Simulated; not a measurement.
# YF: a trial structure relaxed

Where does YF go from the start given, CuPt (L1_1) type (R-3m, No. 166)?

Program: an electronic-structure code. Level of theory: DFT PBE, scalar-relativistic, plane waves, PAW. These are calculated values, not measurements.

1 further run of the same task is left out (set aside as unsound or not needed).

**1. The structure to begin with**

The structure is trigonal, space group R-3m (No. 166). The conventional cell has a = 2.972 Å, b = 2.972 Å, c = 14.199 Å, α = 90.00°, β = 90.00°, γ = 120.00°. Y (site symmetry -3m) is surrounded by 6 F at 2.92 Å and 6 Y at 2.97 Å. Around F (site symmetry -3m) lie 6 Y at 2.92 Å and 6 F at 2.97 Å.

Coordinates:

```xyz
2
Lattice="1.4860 0.8579 4.7331 -1.4860 0.8579 4.7331 0.0000 -1.7158 4.7331" Properties=species:S:1:pos:R:3 pbc="T T T"
Y     0.0000    0.0000    0.0000
F     0.0000    0.0000    7.0996
```

**2. Probe: one point at the start**

The input, input.yaml:

```yaml
crystal:
  lattice:
    - [1.4859603615, 0.8579196147, 4.7330589292]
    - [-1.4859603615, 0.8579196147, 4.7330589292]
    - [0.0, -1.7158392294, 4.7330589292]
  atoms:
    - { symbol: "Y", position: [0.0, 0.0, 0.0] }
    - { symbol: F, position: [0.5, 0.5, 0.5] }
basis:
  ecutwfc: 420
kpoints:
  mp_grid: { grid: [6, 6, 6] }
hamiltonian:
  xc: pbe
scf:
  occupations: { method: gaussian, width: 0.1 }
  lower_state_search: "off"
output:
  forces: true
  stress: true
  eigenvalues: true
```

The run is started by

```bash
$ dft run input.yaml --threads 1 --pin off --max-ram 2560MiB --backend cpu --events-out ev --progress --plain --runs-dir out
```

Standard output (excerpt; [...] marks lines left out):

```text
[...]
SCF converged after 6 iterations
Free energy (F): -4657.077477 eV
[...]
E sigma→0 (E₀):  -4657.072867 eV
Entropy (-TS):   -0.009221 eV (-4.610 meV/atom)
Fermi energy:    10.226467 eV
[...]
--- Forces (eV/Å), atoms counted from 1 ---
  atom   1  Y     -0.00000000     0.00000000    -0.00000000
  atom   2  F     -0.00000000     0.00000000     0.00000000
[...]
--- Stress (GPa, compression-positive) ---
       24.803685       0.000000       0.000000
        0.000000      24.803685      -0.000000
        0.000000      -0.000000     -31.997367
  P = ⅓ Tr σ = 5.8700 GPa (58.700 kbar)
--- Band table (eV; the first three rows and the last of 32) ---
  k-point 0: bands = ["-32.8830", "-13.4583", "-13.0227", "-11.7113", "-11.7113", "4.4426", "6.1532", "6.1532", "6.9958", "11.2126", "12.1746", "12.1746", "15.8272"]
[...]
```

It took 1.5 s on 1 thread of Intel Xeon Platinum 8259CL at 2.50GHz (Skylake/Cascade Lake), shared host; peak memory 0.35 GiB.

From the probe: pressure 5.9 GPa, largest force 0.00 eV/Å, gap on this mesh none (metal). With stress or forces this large, a rough relaxation on a coarse mesh goes ahead of the careful one.

**3. Rough relaxation on the coarse mesh**

Changes to input.yaml since step 2:

```diff
@@ -21 +21,6 @@
   eigenvalues: true
+relax:
+  adjacent_minimum: "off"
+  f_tol: 0.04
+  max_steps: 70
+  cell: { stress_tol: 0.4 }
```

The run is started by

```bash
$ dft run input.yaml --threads 1 --pin off --max-ram 2560MiB --backend cpu --events-out ev --progress --plain --runs-dir out
```

Standard output:

```text
Warning: RAYON_NUM_THREADS=1 ignored (pool sized by the plan → 1); use --threads N
basis.fft_grid_basis auto: the FFT boxes are laid along the combinations [[1, 0, -1], [0, 1, -1], [0, 0, 1]] of the cell's own vectors, 2.972, 2.972 and 5.034 Å long. The dense box has 20×20×36 points. Along the cell's own vectors, as sized, it would have 36×36×36, 3.24 times as many. Of the 12 symmetry operations that the crystal satisfies within crystal.symmetry.tolerance (time reversal apart; of a slab, those that keep its plane) the dense box along the cell's own vectors carries 12, and the one as laid loses 8 of those. basis.fft_grid_basis: typed keeps the cell's own vectors: state it where this run's energies or levels are differenced outside the engine with another run's, or held beside a run that keeps those vectors.
Engine: dft, x86_64-unknown-linux-gnu
Pseudopotentials: kind: paw
Pseudopotential: Y, paw, valence charge 11, recommended cutoff 420 eV (normal), Y.paw
Pseudopotential: F, paw, valence charge 7, recommended cutoff 420 eV (normal), F.paw
Functional definition: PBE
  parameter kappa = 0.804
  parameter beta = 0.06672455060314922
  exchange = pbe_x(kappa = kappa, mu = beta*pi^2/3)
  correlation = pbe_c(beta = beta)
Crystal: 2 atoms, lattice volume = 36.203 Å³
Basis set: ecut = 420 eV, 681 PW (Γ), FFT grids on a1−a3, a2−a3, a3, exchange–correlation on 40×40×72 points (8 copies of the dense FFT grid, shifted against one another)
Bands: 13, of which v1, the nominal top of the filled ones, is band 9 counted from 1 (8 counted from 0)
Symmetry: 12 space group operations
Space group: R-3m (ITA 166), of the structure as read, at distance tolerance 3.3e-5 Å
k-points: 32 of 216
Non-local potential: Y, projectors of the file, l = 0: 3, l = 1: 2, l = 2: 2, l = 3: 1
Non-local potential: F, projectors of the file, l = 0: 2, l = 1: 2, l = 2: 1
PAW form: soft (Blöchl's): semilocal exchange-correlation on the pseudo side does not see the compensation charge
PAW one-centre angular grid: Y, 590 points (default); XC on 64 Gauss nodes
PAW one-centre angular grid: F, 110 points (default); XC on 64 Gauss nodes
Initial density: superposition of atomic densities (neutral atoms: chi_scale 0, normalization atom), corrected by the library's trained network
Initial wavefunctions: pseudopotential atomic-orbital guess
Functional: x = pbe(κ = 0.804, μ = 0.2195149727645171), c = pbe(β = 0.06672455060314922)
SCF iter   1: F=—  HF=-4657.077551 eV  |F-HF|=—  |Δ(HF+E_count)|=         —  Δρ=6.45e-3  dr2=9.77e-3  ethr=1.77e-3  ⟨swp⟩=5.3  Hψ=2108  notcnv=0
preconditioner: auto → none  [insulator: Δε(μ)=0.132 eV  Ē_g=16.291 eV  σ=0.100 eV  W_gap=0.54  n_scr=2 (ndim 8)  ℏωp=24.7 eV  f_vac=0.000  D(μ)=1.85/eV (n_scr^D=22)  ε∞_Penn≈3.3]
SCF iter   2: F=—  HF=-4657.076979 eV  |F-HF|=—  |Δ(HF+E_count)|=   5.72e-4  Δρ=2.95e-3  dr2=1.91e-3  ethr=5.43e-5  ⟨swp⟩=2.7  Hψ=904  notcnv=0
SCF iter   3: F=—  HF=-4657.077481 eV  |F-HF|=—  |Δ(HF+E_count)|=   5.02e-4  Δρ=5.47e-4  dr2=5.83e-5  ethr=1.06e-5  ⟨swp⟩=2.1  Hψ=670  notcnv=0
SCF iter   4: F=—  HF=-4657.077476 eV  |F-HF|=—  |Δ(HF+E_count)|=   4.66e-6  Δρ=1.15e-4  dr2=1.83e-6  ethr=3.24e-7  ⟨swp⟩=2.9  Hψ=784  notcnv=0
iter 5 did not close the SCF: its close was put off for the readings that it lacked (scf_convergence_deferred on its scf_iter line)
SCF iter   5: F=-4657.077477 eV  HF=-4657.077477 eV  |F-HF|=7.69e-8  |Δ(HF+E_count)|=   5.80e-7  Δρ=2.68e-5  dr2=9.64e-8  ethr=1.02e-8  ⟨swp⟩=2.0  Hψ=517  notcnv=0
SCF iter   6: F=-4657.077477 eV  HF=-4657.077477 eV  |F-HF|=5.77e-10  |Δ(HF+E_count)|=   9.29e-8  Δρ=1.90e-6  dr2=8.87e-10  ethr=5.35e-10  ⟨swp⟩=2.7  Hψ=1494  notcnv=0
SCF 1 converged in 6 iterations: F = -4657.077477 eV  dr2 = 8.87e-10
relax step   1: F+E_penalty+E_count = -4657.07747717 eV  Δ(F+E_penalty+E_count) = +0.000e0 eV  max|allowed force component| = 2.190e-30 eV/Å  Δτ_max = 0.0000 Å  P = +5.870 GPa  Ω = 36.203 Å³  (6 SCF iters, dr2 threshold 1.00e-7 eV, accepted)
Crystal: 2 atoms, lattice volume = 37.026 Å³
Basis set: ecut = 420 eV, 705 PW (Γ), FFT grids on a1−a3, a2−a3, a3, exchange–correlation on 40×40×72 points (8 copies of the dense FFT grid, shifted against one another)
Initial density: handed on by an earlier stage of this run
Initial wavefunctions: those handed on with the density
iter 1 solved again at ethr=8.21e-5 eV; its pass at ethr=3.10e-3 eV (dr2=1.48e-2 eV) is discarded
SCF iter   1: F=—  HF=-4657.711446 eV  |F-HF|=—  |Δ(HF+E_count)|=         —  Δρ=8.33e-3  dr2=1.57e-2  ethr=8.21e-5  ⟨swp⟩=1.0  Hψ=3027  notcnv=0
preconditioner: auto → none  [insulator: Δε(μ)=0.233 eV  Ē_g=7.342 eV  σ=0.100 eV  W_gap=0.58  n_scr=8 (ndim 8)  ℏωp=17.3 eV  f_vac=0.000  D(μ)=1.50/eV (n_scr^D=14)  ε∞_Penn≈6.5]
SCF iter   2: F=—  HF=-4657.711557 eV  |F-HF|=—  |Δ(HF+E_count)|=   1.11e-4  Δρ=3.37e-3  dr2=2.21e-3  ethr=8.21e-5  ⟨swp⟩=2.3  Hψ=585  notcnv=0
SCF iter   3: F=—  HF=-4657.712478 eV  |F-HF|=—  |Δ(HF+E_count)|=   9.21e-4  Δρ=7.86e-4  dr2=1.24e-4  ethr=1.23e-5  ⟨swp⟩=2.6  Hψ=643  notcnv=0
SCF iter   4: F=—  HF=-4657.712509 eV  |F-HF|=—  |Δ(HF+E_count)|=   3.08e-5  Δρ=1.29e-4  dr2=2.96e-6  ethr=6.91e-7  ⟨swp⟩=2.0  Hψ=521  notcnv=0
iter 5 did not close the SCF: its close was put off for the readings that it lacked (scf_convergence_deferred on its scf_iter line)
SCF iter   5: F=-4657.712511 eV  HF=-4657.712511 eV  |F-HF|=1.39e-8  |Δ(HF+E_count)|=   2.72e-6  Δρ=1.69e-5  dr2=4.25e-8  ethr=1.64e-8  ⟨swp⟩=2.2  Hψ=600  notcnv=0
SCF iter   6: F=-4657.712511 eV  HF=-4657.712511 eV  |F-HF|=5.42e-10  |Δ(HF+E_count)|=   2.95e-8  Δρ=3.56e-6  dr2=1.30e-9  ethr=2.36e-10  ⟨swp⟩=2.1  Hψ=1452  notcnv=0
SCF 2 converged in 6 iterations: F = -4657.712511 eV  dr2 = 1.30e-9
relax step   2: F+E_penalty+E_count = -4657.71251140 eV  Δ(F+E_penalty+E_count) = -6.350e-1 eV  max|allowed force component| = 8.415e-30 eV/Å  Δτ_max = 0.0000 Å  P = +2.064 GPa  Ω = 37.026 Å³  energy of the carried Pulay correction = -2.058e-3 eV  (6 SCF iters, dr2 threshold 2.00e-7 eV, accepted)
Crystal: 2 atoms, lattice volume = 36.761 Å³
Basis set: ecut = 420 eV, 717 PW (Γ), FFT grids on a1−a3, a2−a3, a3, exchange–correlation on 40×40×72 points (8 copies of the dense FFT grid, shifted against one another)
iter 1 solved again at ethr=7.94e-5 eV; its pass at ethr=3.10e-3 eV (dr2=1.43e-2 eV) is discarded
SCF iter   1: F=—  HF=-4658.055766 eV  |F-HF|=—  |Δ(HF+E_count)|=         —  Δρ=6.42e-3  dr2=1.41e-2  ethr=7.94e-5  ⟨swp⟩=1.0  Hψ=2950  notcnv=0
preconditioner: auto → none  [metal: Δε(μ)=0.037 eV  Ē_g=7.568 eV  σ=0.100 eV  W_gap=0.21  n_scr=8 (ndim 8)  ℏωp=17.3 eV  f_vac=0.000  D(μ)=1.53/eV (n_scr^D=14)]
SCF iter   2: F=—  HF=-4658.055383 eV  |F-HF|=—  |Δ(HF+E_count)|=   3.83e-4  Δρ=3.13e-3  dr2=2.82e-3  ethr=7.83e-5  ⟨swp⟩=1.5  Hψ=513  notcnv=0
SCF iter   3: F=—  HF=-4658.056020 eV  |F-HF|=—  |Δ(HF+E_count)|=   6.37e-4  Δρ=5.11e-4  dr2=5.63e-5  ethr=1.57e-5  ⟨swp⟩=2.5  Hψ=599  notcnv=0
SCF iter   4: F=—  HF=-4658.056012 eV  |F-HF|=—  |Δ(HF+E_count)|=   8.14e-6  Δρ=1.23e-4  dr2=3.65e-6  ethr=3.13e-7  ⟨swp⟩=2.5  Hψ=658  notcnv=0
iter 5 did not close the SCF: its close was put off for the readings that it lacked (scf_convergence_deferred on its scf_iter line)
SCF iter   5: F=-4658.056012 eV  HF=-4658.056012 eV  |F-HF|=7.60e-9  |Δ(HF+E_count)|=   3.16e-8  Δρ=1.92e-5  dr2=1.23e-7  ethr=2.03e-8  ⟨swp⟩=2.1  Hψ=528  notcnv=0
SCF iter   6: F=-4658.056012 eV  HF=-4658.056012 eV  |F-HF|=6.62e-10  |Δ(HF+E_count)|=   2.27e-8  Δρ=2.18e-6  dr2=8.72e-10  ethr=6.84e-10  ⟨swp⟩=2.9  Hψ=1514  notcnv=0
SCF 3 converged in 6 iterations: F = -4658.056012 eV  dr2 = 8.72e-10
relax step   3: F+E_penalty+E_count = -4658.05601160 eV  Δ(F+E_penalty+E_count) = -3.435e-1 eV  max|allowed force component| = 1.683e-29 eV/Å  Δτ_max = 0.0000 Å  P = +0.191 GPa  Ω = 36.761 Å³  energy of the carried Pulay correction = -1.861e-3 eV  (6 SCF iters, dr2 threshold 2.00e-7 eV, accepted)
[... 11 lines left out ...]
relax step   4: F+E_penalty+E_count = -4658.24104823 eV  Δ(F+E_penalty+E_count) = -1.850e-1 eV  max|allowed force component| = 6.311e-30 eV/Å  Δτ_max = 0.0000 Å  P = -0.130 GPa  Ω = 35.872 Å³  energy of the carried Pulay correction = -3.428e-4 eV  (6 SCF iters, dr2 threshold 2.00e-7 eV, accepted)
[... 11 lines left out ...]
relax step   5: F+E_penalty+E_count = -4658.31443545 eV  Δ(F+E_penalty+E_count) = -7.339e-2 eV  max|allowed force component| = 1.578e-29 eV/Å  Δτ_max = 0.0000 Å  P = +0.488 GPa  Ω = 34.673 Å³  energy of the carried Pulay correction = +1.906e-3 eV  (6 SCF iters, dr2 threshold 2.00e-7 eV, accepted)
[... 13 lines left out ...]
relax step   6: F+E_penalty+E_count = -4658.31792170 eV  Δ(F+E_penalty+E_count) = -3.486e-3 eV  max|allowed force component| = 5.259e-30 eV/Å  Δτ_max = 0.0000 Å  P = -0.020 GPa  Ω = 34.736 Å³  energy of the carried Pulay correction = +1.703e-3 eV  (6 SCF iters, dr2 threshold 2.00e-7 eV, accepted)
[... 12 lines left out ...]
relax step   7: F+E_penalty+E_count = -4658.34947059 eV  Δ(F+E_penalty+E_count) = -3.155e-2 eV  max|allowed force component| = 2.630e-30 eV/Å  Δτ_max = 0.0000 Å  P = +1.229 GPa  Ω = 34.736 Å³  stress off target by 1.99e0 GPa  SCF on the basis re-selected at this cell (its energy is not comparable with the rows above)  (6 SCF iters)
[... 12 lines left out ...]
relax step   8: F+E_penalty+E_count = -4658.35321874 eV  Δ(F+E_penalty+E_count) = -3.748e-3 eV  max|allowed force component| = 3.366e-29 eV/Å  Δτ_max = 0.0000 Å  P = +0.061 GPa  Ω = 35.330 Å³  energy of the carried Pulay correction = -1.237e-3 eV  (6 SCF iters, dr2 threshold 2.00e-7 eV, accepted)
iter 1 solved again at ethr=1.90e-7 eV; its pass at ethr=3.10e-3 eV (dr2=3.42e-5 eV) is discarded
SCF iter   1: F=—  HF=-4658.354534 eV  |F-HF|=—  |Δ(HF+E_count)|=         —  Δρ=1.51e-4  dr2=1.14e-6  ethr=1.90e-7  ⟨swp⟩=3.3  Hψ=3275  notcnv=0
preconditioner: auto → none  [metal: Δε(μ)=0.003 eV  Ē_g=8.392 eV  σ=0.100 eV  W_gap=0.02  n_scr=8 (ndim 8)  ℏωp=17.7 eV  f_vac=0.000  D(μ)=1.39/eV (n_scr^D=14)]
SCF iter   2: F=—  HF=-4658.354539 eV  |F-HF|=—  |Δ(HF+E_count)|=   5.15e-6  Δρ=6.28e-5  dr2=1.73e-7  ethr=6.31e-9  ⟨swp⟩=2.0  Hψ=648  notcnv=0
SCF iter   3: F=—  HF=-4658.354541 eV  |F-HF|=—  |Δ(HF+E_count)|=   1.40e-6  Δρ=1.48e-5  dr2=8.02e-9  ethr=9.62e-10  ⟨swp⟩=2.0  Hψ=502  notcnv=0
iter 4 did not close the SCF: its close was put off for the readings that it lacked (scf_convergence_deferred on its scf_iter line)
SCF iter   4: F=-4658.354541 eV  HF=-4658.354541 eV  |F-HF|=1.97e-10  |Δ(HF+E_count)|=   8.32e-8  Δρ=8.44e-7  dr2=5.69e-11  ethr=4.46e-11  ⟨swp⟩=2.0  Hψ=652  notcnv=0
iter 5 did not close the SCF: its close was put off for the readings that it lacked (scf_convergence_deferred on its scf_iter line)
SCF iter   5: F=-4658.354541 eV  HF=-4658.354541 eV  |F-HF|=6.37e-12  |Δ(HF+E_count)|=  2.02e-10  Δρ=1.81e-7  dr2=3.62e-12  ethr=1.00e-12  ⟨swp⟩=2.0  Hψ=658  notcnv=0
SCF iter   6: F=-4658.354541 eV  HF=-4658.354541 eV  |F-HF|=9.09e-13  |Δ(HF+E_count)|=  7.28e-12  Δρ=8.62e-9  dr2=1.24e-14  ethr=1.00e-12  ⟨swp⟩=1.0  Hψ=960  notcnv=0
SCF 9 converged in 6 iterations: F = -4658.354541 eV  dr2 = 1.24e-14
relax step   9: F+E_penalty+E_count = -4658.35454090 eV  Δ(F+E_penalty+E_count) = -1.322e-3 eV  max|allowed force component| = 6.732e-29 eV/Å  Δτ_max = 0.0000 Å  P = +0.146 GPa  Ω = 35.330 Å³  stress off target by 3.68e-1 GPa  SCF on the basis re-selected at this cell (its energy is not comparable with the rows above)  (6 SCF iters)
basis re-selected at this cell: Δ(F+E_penalty+E_count) = -1.322e-3 eV, ΔP = +0.084 GPa vs the last step (what re-selecting the basis moved, of the pressure what is left beyond the Pulay correction that the steps carried, after the strain that the cell walked since its last selection, with what the two solves' SCF thresholds leave and, on support functions, any second-order correction that the steps lacked; it is no measure of the basis error at this ecutwfc). This SCF's stress stands 3.68e-1 GPa from its target on what of the cell is left free (relax.cell.stress_tol is 4.00e-1 GPa) and its largest allowed force component is 6.73e-29 eV/Å (relax.f_tol is 4.00e-2 eV/Å): within both
SCF converged after 6 iterations
Free energy (F): -4658.354541 eV
Harris-Foulkes:  -4658.354541 eV  (|F-HF|=9.09e-13)
Internal energy: -4658.347611 eV  (E = F + TS)
E sigma→0 (E₀):  -4658.351076 eV
Entropy (-TS):   -0.006930 eV (-3.465 meV/atom)
Fermi energy:    11.792202 eV
--- Per-component energies (eV) ---
  E_band       = -115.588246
  E_kinetic    = 513.654537
  E_local      = -1068.260002  (includes V_loc(G=0)·N_el)
  E_nonlocal   = 123.950080
  E_hartree    = 368.393067
  E_xc         = -254.092962
  E_vxc        = -302.660704  (∫ρ·V_xc dr)
  E_paw        = -3025.704142  (= ΣΔE_a)
  E_vpaw       = -119.060328  (= ΣTr[D̂ρ^β])
  E_aug_tail   = 0.002037  (compensation charges beyond the density's cutoff)
  E_ewald      = -1316.290225
  E_smearing   = -0.006930  (= −TS)
  E_closure    = 0.000000  (closes the sum)
  Σ components = -4658.354541   (vs F -4658.354541, Δ=0.00e0)
--- Forces (eV/Å), atoms counted from 1 ---
  atom   1  Y     -0.00000000    -0.00000000     0.00000000
  atom   2  F      0.00000000    -0.00000000    -0.00000000
  max |Σ_I F_I| component: 1.35e-28 eV/Å
--- Stress (GPa, compression-positive) ---
        0.368066       0.000000       0.000000
        0.000000       0.368066      -0.000000
        0.000000      -0.000000      -0.298927
  P = ⅓ Tr σ = 0.1457 GPa (1.457 kbar)
--- Band table (eV; the first three rows and the last of 32) ---
  k-point 0: bands = ["-31.6777", "-14.2828", "-11.8596", "-11.1216", "-11.1216", "4.1822", "4.7075", "4.7075", "8.6630", "11.5420", "13.1834", "13.1834", "15.2441"]
  k-point 1: bands = ["-31.6461", "-14.3078", "-11.8135", "-11.3033", "-11.1742", "4.0224", "4.2476", "4.5924", "9.6654", "12.1967", "12.5324", "13.9246", "14.8735"]
  k-point 2: bands = ["-31.5822", "-14.3680", "-11.7630", "-11.5929", "-11.2773", "3.5115", "3.7249", "4.3726", "10.8437", "12.9384", "13.4979", "14.8157", "15.3450"]
  k-point 31: bands = ["-31.6665", "-14.6477", "-11.4482", "-11.1242", "-11.1242", "3.2857", "4.5252", "4.5252", "10.2079", "13.6246", "13.6246", "13.7192", "16.2770"]
--- Relaxed structure (7 steps of the walk, 7 accepted, 2 SCFs on fresh bases) ---
  F+E_penalty+E_count = -4658.35454090 eV   max|allowed force component| = 6.732e-29 eV/Å   (the final SCF, on the basis selected at the relaxed cell)
  cell:  # Å, volume = 35.3296 Å³
    - [1.6458301246618625, 0.9502204655139215, 3.7651181549601116]
    - [-1.6458301246618625, 0.9502204655139215, 3.7651181549601116]
    - [-1.6976271240890502e-17, -1.9004409310278438, 3.7651181549601116]
  atoms:
    - { symbol: Y, position: [3.4590675170230647e-35, 1.3517221978368967e-34, 1.0402726733453475e-34] }
    - { symbol: F, position: [0.4999999999999999, 0.49999999999999994, 0.5] }
```

Wall time 16 s (1 thread of Intel Xeon Platinum 8259CL at 2.50GHz (Skylake/Cascade Lake), shared host); peak memory 0.37 GiB.

Relaxation path:

| step | energy from step 1 (eV/cell) | largest force component (eV/Å) | pressure (GPa) | volume (Å³) |
| --- | --- | --- | --- | --- |
| 1 | 0.0000 | 0.0000 | 5.87 | 36.20 |
| 2 | -0.6350 | 0.0000 | 2.06 | 37.03 |
| 3 | -0.9785 | 0.0000 | 0.19 | 36.76 |
| 4 | -1.1636 | 0.0000 | -0.13 | 35.87 |
| 5 | -1.2370 | 0.0000 | 0.49 | 34.67 |
| 6 | -1.2404 | 0.0000 | -0.02 | 34.74 |
| 7 | -1.2720 | 0.0000 | 1.23 | 34.74 |
| 8 | -1.2757 | 0.0000 | 0.06 | 35.33 |
| 9 | -1.2771 | 0.0000 | 0.15 | 35.33 |

Step 1 is the start. Steps 7, 9 each repeat the geometry before them on a plane-wave basis chosen anew, so the energy can jump there without any move.

Lengths and angles in the start's conventional setting:

|  | before | after | change |
| --- | --- | --- | --- |
| a (Å) | 2.972 | 3.292 | +10.8 % |
| b (Å) | 2.972 | 3.292 | +10.8 % |
| c (Å) | 14.199 | 11.295 | -20.5 % |
| volume (Å³/atom) | 18.10 | 17.66 | -2.4 % |
| shortest distance (Å) | 2.923 | 2.675 | -8.5 % |
| space group (0.01 Å) | R-3m | R-3m | same |

The run keeps the 12 symmetry operations of the start, so it could not have lowered the symmetry.

[end of part 1 of 3]
